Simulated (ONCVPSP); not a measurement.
# An ONCV potential for Ge, from input to tests

Aim: build the potential from the settings below, then test how well it stands in for the atom: other configurations, scattering, ghost states and the plane-wave cutoff that it needs.

Method: ONCVPSP 4.0.1.1 (patched build), LDA (Perdew-Wang 92), scalar-relativistic.

**1. Settings**

Typed settings, in words:

```json
{"element": "germanium (Ge, Z = 32)", "type": "optimised norm-conserving Vanderbilt (ONCV)", "frozen core": "[Ar] 3d10", "valence charge": "4", "reference configuration": "4s2 4p1 (charge +1)", "partial waves": "4s: rc 1.40 bohr, ncon 4, nbas 7, qcut 4.8 1/bohr, 2 projectors, debl 3.6 Ha; 4p: rc 2.30 bohr, ncon 4, nbas 8, qcut 4.3 1/bohr, 2 projectors, debl 3.5 Ha; d scattering state at 0.07 Ha: rc 2.00 bohr, ncon 4, nbas 7, qcut 5 1/bohr, 2 projectors, debl 0.5 Ha", "local potential": "polynomial inside 1.15 bohr (lpopt 5, dvloc0 1 Ha)", "core correction": "Teter function fitted to the true core (icmod 2), fcfact 0.75"}
```

The outer shells as boxes (Hund's rule for the drawing; the calculation is spin-unpolarised):

```
[Ar] core
3d [↑↓][↑↓][↑↓][↑↓][↑↓]
4s [↑↓]
4p [↑ ][  ][  ]
```

**2. Generating the potential**

Contents of Ge.dat:

```
# ATOM AND REFERENCE CONFIGURATION
# atsym  z   nc   nv     iexc    psfile
  Ge 32.00    6    2  -001012      upf
#
#   n    l    f
    1    0    2.00
    2    0    2.00
    2    1    6.00
    3    0    2.00
    3    1    6.00
    3    2   10.00
    4    0    2.00
    4    1    1.00
#
# PSEUDOPOTENTIAL AND OPTIMIZATION
# lmax
    2
#
#   l,   rc,      ep,       ncon, nbas, qcut
    0    1.40    0.00    4    7    4.80
    1    2.30    0.00    4    8    4.30
    2    2.00    0.07    4    7    5.00
#
# LOCAL POTENTIAL
# lloc, lpopt,  rc(5),   dvloc0
    4    5    1.15    1.00
#
# VANDERBILT-KLEINMAN-BYLANDER PROJECTORs
# l, nproj, debl
    0    2    3.60
    1    2    3.50
    2    2    0.50
#
# MODEL CORE CHARGE
# icmod, fcfact, rcfact
    2    0.75    1.00
#
# LOG DERIVATIVE ANALYSIS
# epsh1, epsh2, depsh
   -2.00    5.00    0.02
#
# OUTPUT GRID
# rlmax, drl
    6.00    0.01
#
# TEST CONFIGURATIONS
# ncnf
    4
# nvcnf
#   n    l    f
    2
    4    0    2.00
    4    1    2.00
#
    2
    4    0    2.00
    4    1    0.00
#
    2
    4    0    1.00
    4    1    0.00
#
    2
    4    0    1.00
    4    1    2.00
#
```

The run is started by

```console
$ oncvpsp.x < Ge.dat > Ge.out
```

What the program wrote to Ge.out (without the consistency checks and plot data):

```text
ONCVPSP  (Optimized Norm-Conservinng Vanderbilt PSeudopotential)
scalar-relativistic version 4.0.1.1, modified

#   n    l    f        energy (Ha)
    1    0    2.00    -4.0241701E+02
    2    0    2.00    -5.0660247E+01
    2    1    6.00    -4.4362084E+01
    3    0    2.00    -6.4980371E+00
    3    1    6.00    -4.5740750E+00
    3    2   10.00    -1.4191344E+00
    4    0    2.00    -7.4021131E-01
    4    1    1.00    -4.2146137E-01

Reference configufation results
  iterations    26
  all-electron total energy (Ha)   -2.09561905D+03

Begin loop to  construct optimized pseudo wave functions
and semi-local pseudopoentials for all angular momenta

   Wellstate for l =  0  n =  6
     eigenvalue =   2.8598
     asymptotic potential =   3.3598
     half-point radius =  2.9261

Calculating optimized projector #   1

 for l=   0

    Fraction of norm inside rc  0.191665
    Optimizing pswf for qcut=   4.79 a_B^-1,  ecut=  11.49 Ha
    Residual kinetic energy error=  1.72D-03 Ha

    Energy error per electron        Cutoff
         Ha          eV             Ha
         0.01000     0.27211        5.89
         0.00100     0.02721       28.74
         0.00010     0.00272       60.83
         0.00001     0.00027       87.06

Calculating optimized projector #   2

 for l=   0

    Fraction of norm inside rc  0.077207
    Optimizing pswf for qcut=   4.79 a_B^-1,  ecut=  11.49 Ha
    Residual kinetic energy error=  9.32D-03 Ha

    Energy error per electron        Cutoff
         Ha          eV             Ha
         0.01000     0.27211       11.41
         0.00100     0.02721       16.05
         0.00010     0.00272       66.39
         0.00001     0.00027       88.08

   Wellstate for l =  1  n =  7
     eigenvalue =   3.0785
     asymptotic potential =   3.5785
     half-point radius =  4.2286

Calculating optimized projector #   1

 for l=   1

    Fraction of norm inside rc  0.464842
    Optimizing pswf for qcut=   4.30 a_B^-1,  ecut=   9.23 Ha
    Residual kinetic energy error=  3.74D-05 Ha

    Energy error per electron        Cutoff
         Ha          eV             Ha
         0.01000     0.27211        2.07
         0.00100     0.02721        4.89
         0.00010     0.00272        8.15
         0.00001     0.00027       22.55

Calculating optimized projector #   2

 for l=   1

    Fraction of norm inside rc  0.132748
    Optimizing pswf for qcut=   4.30 a_B^-1,  ecut=   9.23 Ha
    Residual kinetic energy error=  2.09D-03 Ha

    Energy error per electron        Cutoff
         Ha          eV             Ha
         0.01000     0.27211        7.59
         0.00100     0.02721       10.01
         0.00010     0.00272       42.35
         0.00001     0.00027       51.19

   Wellstate for l =  2  n =  4
     eigenvalue =   0.0700
     asymptotic potential =   0.5700
     half-point radius =  4.0898

   Wellstate for l =  2  n =  5
     eigenvalue =   0.5700
     asymptotic potential =   1.0700
     half-point radius =  5.3332

Calculating optimized projector #   1

 for l=   2

    Fraction of norm inside rc  0.134053
    Optimizing pswf for qcut=   5.00 a_B^-1,  ecut=  12.50 Ha
    Residual kinetic energy error=  1.31D-03 Ha

    Energy error per electron        Cutoff
         Ha          eV             Ha
         0.01000     0.27211        6.53
         0.00100     0.02721       13.89
         0.00010     0.00272       40.18
         0.00001     0.00027       49.25

Calculating optimized projector #   2

 for l=   2

    Fraction of norm inside rc  0.139950
    Optimizing pswf for qcut=   5.00 a_B^-1,  ecut=  12.50 Ha
    Residual kinetic energy error=  8.00D-03 Ha

    Energy error per electron        Cutoff
         Ha          eV             Ha
         0.01000     0.27211        8.00
         0.00100     0.02721       47.38
         0.00010     0.00272       58.96
         0.00001     0.00027       77.43

Construct Vanderbilt / Kleinmman-Bylander projectors

B matrix Hermiticity error, ll=   0
   1   2   -2.1912E-04

  Orthonormal projector coefficients -6.9079E+01  4.2640E+00

B matrix Hermiticity error, ll=   1
   1   2    1.1093E-04

  Orthonormal projector coefficients  5.1731E+00  6.6682E-01

B matrix Hermiticity error, ll=   2
   1   2    1.5920E-05

  Orthonormal projector coefficients -1.1551E+01  1.0672E+00

Model core correction analysis
  based on d2Exc/dn_idn_j

d2excae - all-electron derivatives

   -3.349775D-02   -2.970308D-02
   -2.969911D-02   -3.273665D-02

d2excps - pseudofunction derivatives with no core correction

   -4.988602D-02   -3.897642D-02
   -3.897905D-02   -3.825170D-02

rms 2nd derivative error    1.085245E-02

amplitude prefactor, scale prefactor
   16.9899    1.1060

d2excps - pseudofunction derivatives with core correction

   -3.560020D-02   -3.114079D-02
   -3.113675D-02   -3.383414D-02

rms 2nd derivative error    1.561939E-03

Pseudoatom total energy   -3.601717

Diagnostic tests using Vanderbilt-Kleinman-Bylander pseudopotentials
  1 or more projectors used as specified by nproj input data

   l    rcore       rmatch      e in        delta e   norm test  slope test

   0   1.4065956   1.4493029  -0.7402113   0.0000005   1.0000875   1.0000763
run_diag: lschvkbbe ERROR   2   1   0  60  2.85978868E+00  2.52380981E+00
   0   1.4065956   1.4493029   2.8597887  -0.3359789   0.1370645   0.1829053

   1   2.3110091   2.3811764  -0.4214614  -0.0000007   1.0000138   1.0000241
   1   2.3110091   2.3811764   3.0785386   0.0000536   1.0001476   1.0001476

   2   2.0019357   2.0627188   0.0700000   0.0000075   1.0001391   1.0001391
run_diag: lschvkbbe ERROR   2   3   2  60  5.69999994E-01  4.62999995E-01
   2   2.0019357   2.0627188   0.5700000  -0.1070000   0.0870561   0.0009096

 Testing for bound ghosts
   n   l    E NL Schr. Eq   E Basis Diag.   E Cutoff

       0                      -54.950237     93.78  WARNING - GHOST(-)
   1   0       -0.740211       -0.718891     93.78

   2   1       -0.421462       -0.420009     56.44

       2                       -0.902113     63.66  WARNING - GHOST(-)
   3   2       -0.110302       -0.029919     63.66

 Testing for highly-localized positive-energy ghosts
       l    <radius>/rc     E Basis Diag.   E Cutoff

       0        0.388435        4.240378     93.78  WARNING - GHOST(+)

Test configuration 0

   n   l     f        eae           eps        diff
   1   0  2.0000 -402.41701054
   2   0  2.0000  -50.66024650
   2   1  6.0000  -44.36208384
   3   0  2.0000   -6.49803710
   3   1  6.0000   -4.57407500
   3   2 10.0000   -1.41913436
   4   0  2.0000   -0.74021131   -0.74021081    5.00D-07
   4   1  1.0000   -0.42146137   -0.42146209   -7.23D-07

    Total energies and differences
      AE_ref= -2.09561905D+03  AE_tst= -2.09561905D+03  dif=  0.00D+00
      PS_ref= -3.60171664D+00  PS_tst= -3.60171664D+00  dif=  1.33D-15
      PSP excitation error= -1.33D-15

Test configuration 1

   n   l     f        eae           eps        diff
   1   0  2.0000 -402.08006791
   2   0  2.0000  -50.32627815
   2   1  6.0000  -44.02771123
   3   0  2.0000   -6.16429471
   3   1  6.0000   -4.24034169
   3   2 10.0000   -1.08628908
   4   0  2.0000   -0.43899520   -0.43861781    3.77D-04
   4   1  2.0000   -0.14871438   -0.14875300   -3.86D-05

    Total energies and differences
      AE_ref= -2.09561905D+03  AE_tst= -2.09589946D+03  dif= -2.80D-01
      PS_ref= -3.60171664D+00  PS_tst= -3.88215439D+00  dif= -2.80D-01
      PSP excitation error=  2.52D-05

Test configuration 2

   n   l     f        eae           eps        diff
   1   0  2.0000 -402.82842097
   2   0  2.0000  -51.06508515
   2   1  6.0000  -44.76777488
   3   0  2.0000   -6.90192104
   3   1  6.0000   -4.97785661
   3   2 10.0000   -1.82088312
   4   0  2.0000   -1.08894223   -1.09063511   -1.69D-03

    Total energies and differences
      AE_ref= -2.09561905D+03  AE_tst= -2.09504172D+03  dif=  5.77D-01
      PS_ref= -3.60171664D+00  PS_tst= -3.02401715D+00  dif=  5.78D-01
      PSP excitation error= -3.73D-04

Test configuration 3

   n   l     f        eae           eps        diff
   1   0  2.0000 -403.35892087
   2   0  2.0000  -51.58296644
   2   1  6.0000  -45.28677520
   3   0  2.0000   -7.41979906
   3   1  6.0000   -5.49515852
   3   2 10.0000   -2.33293259
   4   0  1.0000   -1.50292907   -1.51021362   -7.28D-03

    Total energies and differences
      AE_ref= -2.09561905D+03  AE_tst= -2.09374760D+03  dif=  1.87D+00
      PS_ref= -3.60171664D+00  PS_tst= -1.72550991D+00  dif=  1.88D+00
      PSP excitation error= -4.75D-03

Test configuration 4

   n   l     f        eae           eps        diff
   1   0  2.0000 -402.48252724
   2   0  2.0000  -50.72345673
   2   1  6.0000  -44.42519182
   3   0  2.0000   -6.56306034
   3   1  6.0000   -4.63885205
   3   2 10.0000   -1.48214712
   4   0  1.0000   -0.77633679   -0.77732082   -9.84D-04
   4   1  2.0000   -0.44986798   -0.45047786   -6.10D-04

    Total energies and differences
      AE_ref= -2.09561905D+03  AE_tst= -2.09529644D+03  dif=  3.23D-01
      PS_ref= -3.60171664D+00  PS_tst= -3.27888920D+00  dif=  3.23D-01
      PSP excitation error= -2.13D-04
```

Wall time 4.5 s (1 thread of Neoverse-N1, shared host).

All-electron and pseudo partial waves u(r) = r·R(r), from the program's wave files:

| r (bohr) | 4p AE | 4p PS |
| --- | --- | --- |
| 0.115 | 0.1712 | 0.0048 |
| 0.230 | -0.0112 | 0.0190 |
| 0.345 | -0.2151 | 0.0422 |
| 0.460 | -0.2863 | 0.0740 |
| 0.575 | -0.2455 | 0.1140 |
| 0.690 | -0.1429 | 0.1613 |
| 0.805 | -0.0157 | 0.2150 |
| 0.920 | 0.1141 | 0.2733 |
| 1.035 | 0.2349 | 0.3341 |
| 1.150 | 0.3415 | 0.3950 |
| 1.265 | 0.4319 | 0.4539 |
| 1.380 | 0.5059 | 0.5089 |
| 1.495 | 0.5646 | 0.5583 |
| 1.610 | 0.6092 | 0.6005 |
| 1.725 | 0.6414 | 0.6342 |
| 1.840 | 0.6627 | 0.6584 |
| 1.955 | 0.6745 | 0.6727 |
| 2.070 | 0.6783 | 0.6778 |
| 2.185 | 0.6753 | 0.6753 |
| 2.300 | 0.6667 | 0.6667 |
| 2.415 | 0.6536 | 0.6536 |
| 2.530 | 0.6367 | 0.6367 |
| 2.645 | 0.6169 | 0.6169 |
| 2.760 | 0.5949 | 0.5949 |
| 2.875 | 0.5712 | 0.5712 |
| 2.990 | 0.5464 | 0.5464 |

Densities times 4π (e/bohr³); a dash where the program caps the true core:

| r (bohr) | pseudo valence | true core | model core |
| --- | --- | --- | --- |
| 0.115 | 0.04342 | – | 11.07 |
| 0.345 | 0.07629 | – | 9.844 |
| 0.575 | 0.1955 | – | 7.764 |
| 0.805 | 0.3698 | – | 5.399 |
| 1.035 | 0.5229 | 7.673 | 3.278 |
| 1.265 | 0.6495 | 2.345 | 1.711 |
| 1.495 | 0.6515 | 0.7755 | 0.7494 |
| 1.725 | 0.5478 | 0.2757 | 0.2638 |
| 1.955 | 0.4167 | 0.1037 | 0.06897 |
| 2.185 | 0.2977 | 0.04056 | 0.01107 |
| 2.415 | 0.2046 | 0.01631 | 0.0004908 |
| 2.645 | 0.1372 | 0.006689 | 0.0001096 |
| 2.875 | 0.09062 | 0.002782 | 0.0002236 |

**3. Transferability, from the output's test configurations**

The tests as a table, with energies relative to 4s2 4p1.

```csv
valence configuration,charge,ΔE all-electron (eV),error AE − PS (meV)
4s2 4p2,0,-7.630,+0.7
4s2 4p0,+2,15.710,-10
4s1 4p0,+3,50.925,-129
4s1 4p2,+1,8.779,-5.8
```

**4. Does it scatter like the atom?**

Taken from the files of the generation run. The phase is arctan(r·R′/R) of the radial function R, unwrapped, with energies in Ha. A pole is an energy at which the radial function vanishes at the test radius. The pseudo phase is shifted by a multiple of π to meet the all-electron one at the reference energy. Levels narrower than the energy grid can be missing from the poles. The last column is the largest difference on the grid between −0.5 and +0.5 Ha.

| channel | radius (bohr) | reference (Ha) | poles AE | poles PS | window around the reference with phases within 0.05 rad (Ha) | largest difference near zero (rad) |
| --- | --- | --- | --- | --- | --- | --- |
| s | 1.42 | -0.74 | 4.72 | 4.08 | below 4.1 | 0.003 |
| p | 2.34 | -0.42 | 0.59 | 0.58 | the whole range | 0.001 |
| d | 2.03 | 0.07 | -1.37, 2.62 | -0.89, 2.84 | -0.7 to 3.3 | 0.005 |

Phases (rad) along the scan:

| E (Ha) | d AE | d PS | s AE | s PS |
| --- | --- | --- | --- | --- |
| -1.98 | 1.171 | 1.236 | 0.757 | 0.749 |
| -1.62 | 0.908 | 1.184 | 0.566 | 0.560 |
| -1.26 | -1.777 | 1.086 | 0.296 | 0.293 |
| -0.90 | -1.985 | -1.509 | -0.051 | -0.051 |
| -0.54 | -2.160 | -2.143 | -0.412 | -0.412 |
| -0.18 | -2.459 | -2.458 | -0.710 | -0.712 |
| 0.18 | -3.063 | -3.063 | -0.926 | -0.929 |
| 0.54 | -3.805 | -3.805 | -1.077 | -1.080 |
| 0.90 | -4.221 | -4.220 | -1.185 | -1.188 |
| 1.26 | -4.423 | -4.421 | -1.264 | -1.267 |
| 1.62 | -4.539 | -4.533 | -1.325 | -1.327 |
| 1.98 | -4.616 | -4.606 | -1.373 | -1.375 |
| 2.34 | -4.673 | -4.658 | -1.413 | -1.413 |
| 2.70 | -4.723 | -4.699 | -1.446 | -1.446 |
| 3.06 | -4.769 | -4.733 | -1.474 | -1.474 |
| 3.42 | -4.820 | -4.764 | -1.499 | -1.500 |
| 3.78 | -4.882 | -4.793 | -1.521 | -1.528 |
| 4.14 | -4.973 | -4.823 | -1.541 | -1.593 |
| 4.50 | -5.142 | -4.855 | -1.560 | -4.638 |
| 4.86 | -5.573 | -4.891 | -1.578 | -4.681 |

**5. Plane-wave cutoff and ghosts**

From the same output: the cutoffs (Ha) at which the residual kinetic energy of the hardest occupied pseudo-wave falls to 1 and 0.1 mHa per electron are 29 Ha and 61 Ha.

The program's own ghost test: GHOST(-) flagged for s at -1495.3 eV, d at -24.5 eV; GHOST(+) flagged for s at 115.4 eV.

Cutoff (Ha) at which the first wave of each channel reaches a given error (Ha per electron):

| error | s | p | d |
| --- | --- | --- | --- |
| 1.0e-02 | 5.9 | 2.1 | 6.5 |
| 3.2e-03 | 7.6 | 2.7 | 10.2 |
| 1.0e-03 | 28.7 | 4.9 | 13.9 |
| 3.2e-04 | 53.7 | 6.8 | 33.7 |
| 1.0e-04 | 60.8 | 8.2 | 40.2 |
| 3.2e-05 | 66.8 | 9.8 | 43.7 |
| 1.0e-05 | 87.1 | 22.6 | 49.2 |

**6. Outcome**

| quantity | value |
| --- | --- |
| cutoffs for 1 and 0.1 mHa per electron, occupied waves | 29 Ha and 61 Ha |
| bound ghosts | s at -1495.27 eV, d at -24.55 eV |
| GHOST(+) flags | s at 115 eV |
| largest test error (AE − PS) | -129 meV, for 4s1 4p0 |
| largest phase difference near zero energy, channels read | 0.005 rad |
| rms error of d²Exc/dn², without and with the model core | 10.85 and 1.56 mHa |

**Reading.** A bound ghost (s, d) makes it unfit for use: electrons can fall into a state that the atom doesn't have. By total energies transferability is fair for so large an energy: the largest error is 129 meV on 50.9 eV, for 4s1 4p0. That test lies far up in energy; among those under 40 eV, nearer to bonding, the largest error is 10 meV. It counts as of middling hardness, with 29 Ha needed at the looser tolerance. At the looser tolerance the 4s wave is the slowest; 4p needs 5 Ha. Near zero energy the phases of the channels with partial waves agree within 0.005 rad. The program also flags highly localised states, GHOST(+) (s). These are tests on the free atom; a crystal test is still owed.
